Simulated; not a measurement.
# An F vacancy in perovskite KZnF3, 39 atoms, charge +1

How high is the barrier for this jump? The start is relaxed, a band joins it to the far end, and PBEsol and HSE06 are the levels used.

All numbers are computed with an electronic-structure code (PAW, plane waves).

### 1 The starting cell

39 atoms (8 K, 8 Zn, 23 F); a = 8.105 Å, b = 8.105 Å, c = 8.105 Å, α = 90.00°, β = 90.00°, γ = 90.00°. All atoms were shaken off their sites by about 0.02 Å along each axis; atoms next to an added one may be pushed further to make room. Defect site 1: (0.250, 0.250, 0.500).

Plan of the steps: (2) PBEsol relaxation at the single k point (¼, ¼, ¼), on 1 × NVIDIA GB200 with 8 threads of Arm Neoverse-V2; (3) HSE06 single point at the single k point (¼, ¼, ¼), on 1 × NVIDIA GB200 with 8 threads of Arm Neoverse-V2; (4) PBEsol band at the single k point (¼, ¼, ¼), on 1 × NVIDIA GB200 with 8 threads of Arm Neoverse-V2; (5) HSE06 single point at the single k point (¼, ¼, ¼), on 1 × NVIDIA GB200 with 8 threads of Arm Neoverse-V2.

### 2 PBEsol relaxation in the fixed cell

in.yaml reads:

```yaml
crystal:
  lattice:
    - [8.104526, 0.000000, 0.000000]
    - [0.000000, 8.104526, 0.000000]
    - [0.000000, 0.000000, 8.104526]
  atoms:
    - { symbol: K, position: [0.001272, 0.998064, 0.999371] }
    - { symbol: K, position: [0.002528, 0.996753, 0.501374] }
    - { symbol: K, position: [0.001005, 0.502367, 0.998417] }
    - { symbol: K, position: [0.998561, 0.501632, 0.503565] }
    - { symbol: K, position: [0.497327, 0.999605, 0.997690] }
    - { symbol: K, position: [0.501198, 0.997015, 0.501710] }
    - { symbol: K, position: [0.501167, 0.501003, 0.003908] }
    - { symbol: K, position: [0.498930, 0.500623, 0.498457] }
    - { symbol: Zn, position: [0.248774, 0.253574, 0.249786] }
    - { symbol: Zn, position: [0.248547, 0.247612, 0.747747] }
    - { symbol: Zn, position: [0.250319, 0.741981, 0.249939] }
    - { symbol: Zn, position: [0.244869, 0.754017, 0.752645] }
    - { symbol: Zn, position: [0.752200, 0.245208, 0.250446] }
    - { symbol: Zn, position: [0.749925, 0.250718, 0.755065] }
    - { symbol: Zn, position: [0.749708, 0.749975, 0.252034] }
    - { symbol: Zn, position: [0.748704, 0.748634, 0.751067] }
    - { symbol: F, position: [0.248701, 0.249273, 0.998971] }
    - { symbol: F, position: [0.249782, 0.750337, 0.000998] }
    - { symbol: F, position: [0.249276, 0.754155, 0.497602] }
    - { symbol: F, position: [0.748219, 0.253783, 0.997481] }
    - { symbol: F, position: [0.749522, 0.250458, 0.496890] }
    - { symbol: F, position: [0.751592, 0.749985, 0.005292] }
    - { symbol: F, position: [0.753519, 0.751012, 0.496074] }
    - { symbol: F, position: [0.999265, 0.247094, 0.250080] }
    - { symbol: F, position: [0.998952, 0.249473, 0.746442] }
    - { symbol: F, position: [0.002933, 0.744947, 0.243193] }
    - { symbol: F, position: [0.000790, 0.750547, 0.746269] }
    - { symbol: F, position: [0.500453, 0.250096, 0.250014] }
    - { symbol: F, position: [0.499679, 0.254513, 0.748440] }
    - { symbol: F, position: [0.500249, 0.749628, 0.250859] }
    - { symbol: F, position: [0.503308, 0.751786, 0.749682] }
    - { symbol: F, position: [0.247074, 0.998484, 0.251222] }
    - { symbol: F, position: [0.249821, 0.002461, 0.747842] }
    - { symbol: F, position: [0.248966, 0.501608, 0.250619] }
    - { symbol: F, position: [0.249836, 0.500977, 0.745295] }
    - { symbol: F, position: [0.754658, 0.004041, 0.247377] }
    - { symbol: F, position: [0.752006, 0.000471, 0.748237] }
    - { symbol: F, position: [0.749305, 0.501488, 0.251164] }
    - { symbol: F, position: [0.749139, 0.500909, 0.752481] }
  symmetry: { detect: false }
kpoints:
  mp_grid: { grid: [1, 1, 1], shift: [0.25, 0.25, 0.25] }
hamiltonian:
  xc: pbesol
total_charge: 1
scf:
  occupations: { method: fermi_dirac, width: 0.01 }
relax:
  f_tol: 0.03
  max_steps: 80
  escape_saddle: false
  adjacent_minimum: "off"
output:
  forces: true
  eigenvalues: true
  populations: true
  charged_corrections: { epsilon: 8 }
```

The run is started by

```
$ dft run in.yaml --threads 8 --pin off --max-ram 118750MiB --runs-dir r --events-out ev --progress --plain --backend cuda --devices 0, --max-vram 170GiB
```

Only the run's report was kept, not its log:

| item | value |
| --- | --- |
| plane waves | 10395 |
| k points | 1 |
| bands | 203 |
| electrons | 328 |
| SCF iterations of the last step | 8 |
| free energy (eV) | -56825.6392 |
| E at zero smearing (eV) | -56825.6392 |
| Fermi energy (eV) | 5.810 |
| largest force (eV/Å) | 0.009 on atom 10 |
| monopole term (eV) | 0.315 |

Run time: 2.4 s. Hardware: 1 × NVIDIA GB200 with 8 threads of Arm Neoverse-V2, shared host; peak host memory 1.7 GiB.

Recorded steps of the relaxation:

| accepted step | energy change (eV) | largest force component (eV/Å) | SCF cycles |
| --- | --- | --- | --- |
| 1 | 0.000 | 1.642 | 8 |
| 2 | -0.574 | 0.823 | 7 |
| 3 | -0.873 | 0.106 | 7 |
| 4 | -0.876 | 0.009 | 8 |

Largest shifts, less the median shift:

| atom | shift (Å) | dx | dy | dz |
| --- | --- | --- | --- | --- |
| F24 | 0.166 | 0.065 | 0.030 | 0.150 |
| F34 | 0.159 | 0.008 | -0.070 | 0.143 |
| F28 | 0.159 | -0.068 | 0.003 | 0.144 |
| F29 | 0.157 | -0.062 | -0.033 | -0.141 |
| F32 | 0.157 | 0.020 | 0.078 | 0.135 |
| F25 | 0.145 | 0.067 | 0.007 | -0.129 |
| F33 | 0.143 | -0.001 | 0.045 | -0.135 |
| F35 | 0.139 | -0.002 | -0.067 | -0.122 |

The shell about the vacant site (Å):

| atom | before (Å) | after (Å) | own shift (Å) |
| --- | --- | --- | --- |
| Zn10 | 2.008 | 2.113 | 0.108 |
| Zn9 | 2.028 | 2.119 | 0.095 |
| F35 | 2.844 | 2.711 | 0.139 |
| F25 | 2.851 | 2.713 | 0.145 |
| F24 | 2.869 | 2.714 | 0.169 |
| F29 | 2.855 | 2.715 | 0.155 |
| F33 | 2.839 | 2.715 | 0.140 |
| F32 | 2.867 | 2.718 | 0.158 |

Top filled level 3.625 eV, lowest empty level 7.994 eV: 4.37 eV apart at the single k point (¼, ¼, ¼). This point lies off Γ, so the spacing can exceed the gap by much.

### 3 HSE06 on the final geometry

in.yaml reads:

```yaml
crystal:
  lattice:
    - [8.104526, 0.000000, 0.000000]
    - [0.000000, 8.104526, 0.000000]
    - [0.000000, 0.000000, 8.104526]
  atoms:
    - { symbol: K, position: [0.994887, 0.994871, 0.999584] }
    - { symbol: K, position: [0.991285, 0.991308, 0.499604] }
    - { symbol: K, position: [0.994883, 0.505271, 0.999660] }
    - { symbol: K, position: [0.991301, 0.508919, 0.499680] }
    - { symbol: K, position: [0.505211, 0.994976, 0.999630] }
    - { symbol: K, position: [0.508819, 0.991369, 0.499698] }
    - { symbol: K, position: [0.505278, 0.505309, 0.999716] }
    - { symbol: K, position: [0.508902, 0.508930, 0.499764] }
    - { symbol: Zn, position: [0.250059, 0.250240, 0.238577] }
    - { symbol: Zn, position: [0.249982, 0.250123, 0.760751] }
    - { symbol: Zn, position: [0.250097, 0.750180, 0.251873] }
    - { symbol: Zn, position: [0.250089, 0.750034, 0.747346] }
    - { symbol: Zn, position: [0.750087, 0.250198, 0.251886] }
    - { symbol: Zn, position: [0.750091, 0.250114, 0.747348] }
    - { symbol: Zn, position: [0.750089, 0.750190, 0.248563] }
    - { symbol: Zn, position: [0.750081, 0.750120, 0.750726] }
    - { symbol: F, position: [0.249456, 0.250736, 0.999661] }
    - { symbol: F, position: [0.250243, 0.749909, 0.999574] }
    - { symbol: F, position: [0.249911, 0.750474, 0.499628] }
    - { symbol: F, position: [0.750289, 0.250208, 0.999622] }
    - { symbol: F, position: [0.749729, 0.250119, 0.499645] }
    - { symbol: F, position: [0.749909, 0.750094, 0.999632] }
    - { symbol: F, position: [0.750187, 0.750213, 0.499621] }
    - { symbol: F, position: [0.007726, 0.250422, 0.268780] }
    - { symbol: F, position: [0.007596, 0.249965, 0.730784] }
    - { symbol: F, position: [0.001539, 0.750053, 0.247031] }
    - { symbol: F, position: [0.001506, 0.750095, 0.752162] }
    - { symbol: F, position: [0.492493, 0.250110, 0.267937] }
    - { symbol: F, position: [0.492414, 0.250108, 0.731260] }
    - { symbol: F, position: [0.498654, 0.750429, 0.247380] }
    - { symbol: F, position: [0.498619, 0.749994, 0.751868] }
    - { symbol: F, position: [0.249962, 0.007823, 0.268039] }
    - { symbol: F, position: [0.250045, 0.007682, 0.731367] }
    - { symbol: F, position: [0.250347, 0.492676, 0.268444] }
    - { symbol: F, position: [0.249983, 0.492432, 0.730484] }
    - { symbol: F, position: [0.750270, 0.001644, 0.247157] }
    - { symbol: F, position: [0.749998, 0.001550, 0.752069] }
    - { symbol: F, position: [0.749940, 0.498723, 0.247244] }
    - { symbol: F, position: [0.750121, 0.498695, 0.751950] }
  symmetry: { detect: false }
kpoints:
  mp_grid: { grid: [1, 1, 1], shift: [0.25, 0.25, 0.25] }
hamiltonian:
  xc: hse06
total_charge: 1
scf:
  occupations: { method: fermi_dirac, width: 0.01 }
output:
  forces: true
  eigenvalues: true
  populations: true
  charged_corrections: { epsilon: 8 }
  eigenstates: { kpoints: [[0.25, 0.25, 0.25]], e_range: [-6.0, 6.0], localisation: true }
```

The run is started by

```
$ dft run in.yaml --threads 8 --pin off --max-ram 118750MiB --runs-dir r --events-out ev --progress --plain --backend cuda --devices 0, --max-vram 170GiB
```

The log of this run was not kept. Its report gave:

| item | value |
| --- | --- |
| plane waves | 10395 |
| k points | 1 |
| bands | 203 |
| electrons | 328 |
| SCF iterations | 16 |
| outer exchange loops | 2 |
| free energy (eV) | -57491.6383 |
| E at zero smearing (eV) | -57491.6383 |
| Fermi energy (eV) | 5.394 |
| largest force (eV/Å) | 0.028 on atom 9 |
| monopole term (eV) | 0.315 |

It took 6.6 s on 1 × NVIDIA GB200 with 8 threads of Arm Neoverse-V2, shared host; peak host memory 2.3 GiB.

At the single k point (¼, ¼, ¼) the filled levels end at 1.999 eV and the empty ones begin at 8.789 eV, a spacing of 6.79 eV. This point lies off Γ, so the spacing can exceed the gap by much.

The states next to the gap (eigenstates.tsv), from the top filled level:

| level (eV) | spin | filling | atoms sharing it | main element | its share | largest atom |
| --- | --- | --- | --- | --- | --- | --- |
| -0.15 | both | 2.00 | 19.5 | F | 0.65 | – |
| -0.10 | both | 2.00 | 25.1 | F | 0.65 | – |
| -0.03 | both | 2.00 | 14.8 | F | 0.64 | F22 (0.12) |
| 0.00 | both | 2.00 | 19.1 | F | 0.65 | – |
| 6.79 | both | 0.00 | 16.9 | F | 0.46 | Zn9 (0.14) |

Forces by HSE06 reach 0.03 eV/Å at most on these atoms (on Zn9).

### 4 Nudged elastic band for the jump

in.yaml: that of step 3 with these lines changed.

```diff
@@ -49,3 +49,3 @@
 hamiltonian:
-  xc: hse06
+  xc: pbesol
 total_charge: 1
@@ -53,7 +53,46 @@
   occupations: { method: fermi_dirac, width: 0.01 }
-output:
-  forces: true
-  eigenvalues: true
-  populations: true
-  charged_corrections: { epsilon: 8 }
-  eigenstates: { kpoints: [[0.25, 0.25, 0.25]], e_range: [-6.0, 6.0], localisation: true }
+neb:
+  images: 5
+  f_tol: 0.06
+  max_iterations: 90
+  relax_end_points: true
+  final_atoms:
+    - { symbol: K, position: [0.994887, 0.994871, 0.999584] }
+    - { symbol: K, position: [0.991285, 0.991308, 0.499604] }
+    - { symbol: K, position: [0.994883, 0.505271, 0.999660] }
+    - { symbol: K, position: [0.991301, 0.508919, 0.499680] }
+    - { symbol: K, position: [0.505211, 0.994976, 0.999630] }
+    - { symbol: K, position: [0.508819, 0.991369, 0.499698] }
+    - { symbol: K, position: [0.505278, 0.505309, 0.999716] }
+    - { symbol: K, position: [0.508902, 0.508930, 0.499764] }
+    - { symbol: Zn, position: [0.250059, 0.250240, 0.238577] }
+    - { symbol: Zn, position: [0.249982, 0.250123, 0.760751] }
+    - { symbol: Zn, position: [0.250097, 0.750180, 0.251873] }
+    - { symbol: Zn, position: [0.250089, 0.750034, 0.747346] }
+    - { symbol: Zn, position: [0.750087, 0.250198, 0.251886] }
+    - { symbol: Zn, position: [0.750091, 0.250114, 0.747348] }
+    - { symbol: Zn, position: [0.750089, 0.750190, 0.248563] }
+    - { symbol: Zn, position: [0.750081, 0.750120, 0.750726] }
+    - { symbol: F, position: [0.249456, 0.250736, 0.999661] }
+    - { symbol: F, position: [0.250243, 0.749909, 0.999574] }
+    - { symbol: F, position: [0.249911, 0.750474, 0.499628] }
+    - { symbol: F, position: [0.750289, 0.250208, 0.999622] }
+    - { symbol: F, position: [0.749729, 0.250119, 0.499645] }
+    - { symbol: F, position: [0.749909, 0.750094, 0.999632] }
+    - { symbol: F, position: [0.750187, 0.750213, 0.499621] }
+    - { symbol: F, position: [0.007726, 0.250422, 0.268780] }
+    - { symbol: F, position: [0.007596, 0.249965, 0.730784] }
+    - { symbol: F, position: [0.001539, 0.750053, 0.247031] }
+    - { symbol: F, position: [0.001506, 0.750095, 0.752162] }
+    - { symbol: F, position: [0.492493, 0.250110, 0.267937] }
+    - { symbol: F, position: [0.492414, 0.250108, 0.731260] }
+    - { symbol: F, position: [0.498654, 0.750429, 0.247380] }
+    - { symbol: F, position: [0.498619, 0.749994, 0.751868] }
+    - { symbol: F, position: [0.249962, 0.007823, 0.268039] }
+    - { symbol: F, position: [0.250045, 0.007682, 0.731367] }
+    - { symbol: F, position: [0.250347, 0.492676, 0.268444] }
+    - { symbol: F, position: [0.250000, 0.250000, 0.500000] }
+    - { symbol: F, position: [0.750270, 0.001644, 0.247157] }
+    - { symbol: F, position: [0.749998, 0.001550, 0.752069] }
+    - { symbol: F, position: [0.749940, 0.498723, 0.247244] }
+    - { symbol: F, position: [0.750121, 0.498695, 0.751950] }
```

The run is started by

```
$ dft run in.yaml --threads 8 --pin off --max-ram 118750MiB --runs-dir r --events-out ev --progress --plain --backend cuda --devices 0, --max-vram 170GiB
```

The log of this run was not kept. Its report gave:

| item | value |
| --- | --- |
| plane waves | 10395 |
| k points | 1 |
| bands | 203 |
| electrons | 328 |
| SCF iterations of the last step | 8 |
| free energy (eV) | -56825.2855 |
| E at zero smearing (eV) | -56825.2855 |
| Fermi energy (eV) | 5.866 |
| largest force (eV/Å) | 0.034 on atom 12 |

Run time: 13 s. Hardware: 1 × NVIDIA GB200 with 8 threads of Arm Neoverse-V2, shared host; peak host memory 2 GiB.

Images of the final band:

| image | path (Å) | energy (eV) | F35: x | y | z (Å) |
| --- | --- | --- | --- | --- | --- |
| 0 | 0.00 | 0.000 | 2.026 | 3.991 | 5.920 |
| 1 | 0.50 | 0.064 | 2.026 | 3.855 | 5.573 |
| 2 | 0.99 | 0.254 | 2.026 | 3.591 | 5.197 |
| 3 | 1.49 | 0.354 | 2.027 | 3.273 | 4.833 |
| 4 | 1.98 | 0.254 | 2.027 | 2.909 | 4.516 |
| 5 | 2.48 | 0.065 | 2.028 | 2.534 | 4.253 |
| 6 | 2.97 | 0.000 | 2.027 | 2.189 | 4.116 |

At the highest image the nearest atoms to F35 are Zn10 at 1.85 Å, K8 at 2.47 Å, K4 at 2.47 Å, F25 at 2.78 Å, F29 at 2.78 Å.

The barrier read from these images is 0.35 eV, at the single k point (¼, ¼, ¼) in a cell of 39 atoms.

### 5 HSE06 single point

in.yaml reads:

```yaml
crystal:
  lattice:
    - [8.104526, 0.000000, 0.000000]
    - [0.000000, 8.104526, 0.000000]
    - [0.000000, 0.000000, 8.104526]
  atoms:
    - { symbol: K, position: [0.993248, 0.997857, 0.002266] }
    - { symbol: K, position: [0.990111, 0.994428, 0.498414] }
    - { symbol: K, position: [0.990168, 0.501660, 0.005667] }
    - { symbol: K, position: [0.983433, 0.508639, 0.491438] }
    - { symbol: K, position: [0.506868, 0.997901, 0.002336] }
    - { symbol: K, position: [0.509936, 0.994468, 0.498465] }
    - { symbol: K, position: [0.509999, 0.501709, 0.005700] }
    - { symbol: K, position: [0.516682, 0.508765, 0.491505] }
    - { symbol: Zn, position: [0.250051, 0.257179, 0.239202] }
    - { symbol: Zn, position: [0.250052, 0.242281, 0.757850] }
    - { symbol: Zn, position: [0.250056, 0.752389, 0.247746] }
    - { symbol: Zn, position: [0.250053, 0.760987, 0.742920] }
    - { symbol: Zn, position: [0.750052, 0.249785, 0.255759] }
    - { symbol: Zn, position: [0.750050, 0.245933, 0.754229] }
    - { symbol: Zn, position: [0.750061, 0.752170, 0.247975] }
    - { symbol: Zn, position: [0.750062, 0.744410, 0.750371] }
    - { symbol: F, position: [0.249825, 0.265642, 0.995414] }
    - { symbol: F, position: [0.250036, 0.742014, 0.989906] }
    - { symbol: F, position: [0.250022, 0.753239, 0.498973] }
    - { symbol: F, position: [0.750196, 0.248041, 0.008911] }
    - { symbol: F, position: [0.749804, 0.247693, 0.502241] }
    - { symbol: F, position: [0.750009, 0.749547, 0.999171] }
    - { symbol: F, position: [0.750045, 0.752304, 0.499372] }
    - { symbol: F, position: [0.008036, 0.251127, 0.268544] }
    - { symbol: F, position: [0.997082, 0.239795, 0.760183] }
    - { symbol: F, position: [0.002004, 0.754660, 0.245409] }
    - { symbol: F, position: [0.007963, 0.732029, 0.748987] }
    - { symbol: F, position: [0.492143, 0.251185, 0.268101] }
    - { symbol: F, position: [0.503018, 0.239939, 0.760483] }
    - { symbol: F, position: [0.498113, 0.754716, 0.245453] }
    - { symbol: F, position: [0.492077, 0.731713, 0.749053] }
    - { symbol: F, position: [0.250071, 0.010207, 0.258347] }
    - { symbol: F, position: [0.250194, 0.004761, 0.734027] }
    - { symbol: F, position: [0.250103, 0.501129, 0.246684] }
    - { symbol: F, position: [0.250084, 0.403845, 0.596381] }
    - { symbol: F, position: [0.750113, 0.000982, 0.250574] }
    - { symbol: F, position: [0.749971, 0.991258, 0.752144] }
    - { symbol: F, position: [0.750068, 0.500775, 0.247866] }
    - { symbol: F, position: [0.750230, 0.497927, 0.752437] }
  symmetry: { detect: false }
kpoints:
  mp_grid: { grid: [1, 1, 1], shift: [0.25, 0.25, 0.25] }
hamiltonian:
  xc: hse06
total_charge: 1
scf:
  occupations: { method: fermi_dirac, width: 0.01 }
output:
  forces: true
  eigenvalues: true
  populations: true
  charged_corrections: { epsilon: 8 }
  eigenstates: { kpoints: [[0.25, 0.25, 0.25]], e_range: [-6.0, 6.0], localisation: true }
```

The run is started by

```
$ dft run in.yaml --threads 8 --pin off --max-ram 118750MiB --runs-dir r --events-out ev --progress --plain --backend cuda --devices 0, --max-vram 170GiB
```

From the report of the run (the log itself wasn't saved):

| item | value |
| --- | --- |
| plane waves | 10395 |
| k points | 1 |
| bands | 203 |
| electrons | 328 |
| SCF iterations | 16 |
| outer exchange loops | 2 |
| free energy (eV) | -57491.2524 |
| E at zero smearing (eV) | -57491.2524 |
| Fermi energy (eV) | 5.494 |
| largest force (eV/Å) | 0.080 on atom 29 |
| monopole term (eV) | 0.315 |

Run time: 6.1 s. Hardware: 1 × NVIDIA GB200 with 8 threads of Arm Neoverse-V2, shared host; peak host memory 2.4 GiB.

Top filled level 1.971 eV, lowest empty level 9.015 eV: 7.04 eV apart at the single k point (¼, ¼, ¼). This point lies off Γ, so the spacing can exceed the gap by much.

The states next to the gap (eigenstates.tsv), from the top filled level:

| level (eV) | spin | filling | atoms sharing it | main element | its share | largest atom |
| --- | --- | --- | --- | --- | --- | --- |
| -0.11 | both | 2.00 | 19.8 | F | 0.65 | – |
| -0.11 | both | 2.00 | 17.0 | F | 0.64 | Zn11 (0.11) |
| -0.02 | both | 2.00 | 17.5 | F | 0.64 | – |
| 0.00 | both | 2.00 | 13.7 | F | 0.65 | Zn14 (0.13) |
| 7.04 | both | 0.00 | 26.2 | F | 0.51 | – |

### 6 Outcome

```
                   level         time  top filled to lowest empty (eV)
      PBEsol, relaxation  2.4 s (GPU)                             4.37
                   HSE06  6.6 s (GPU)                             6.79
HSE06, at the band's top  6.1 s (GPU)                             7.04
```

```
                   quantity                             value
                 relaxation  4 recorded steps, 0.88 eV gained
              largest shift                      0.17 Å (F24)
barrier forwards, backwards                     0.35, 0.35 eV
                       jump                       F by 2.55 Å
            band iterations                                 6
    top less start by HSE06                           0.39 eV
```

The relaxation lowers the energy by 0.88 eV; the largest shift is 0.17 Å (F24). Part of this undoes the random shake of the start. The PBEsol barrier is 0.35 eV forwards and 0.35 eV back, about 14 times kT at 300 K, without charge corrections. The cell's size and k points aren't converged for it. The top is a first-order saddle. On the same two geometries HSE06 gives 0.39 eV. At the same k points, PBEsol gives a spacing 2.42 eV smaller than the 6.79 eV of HSE06. In a defect cell this spacing can involve defect levels, so it need not be the gap.
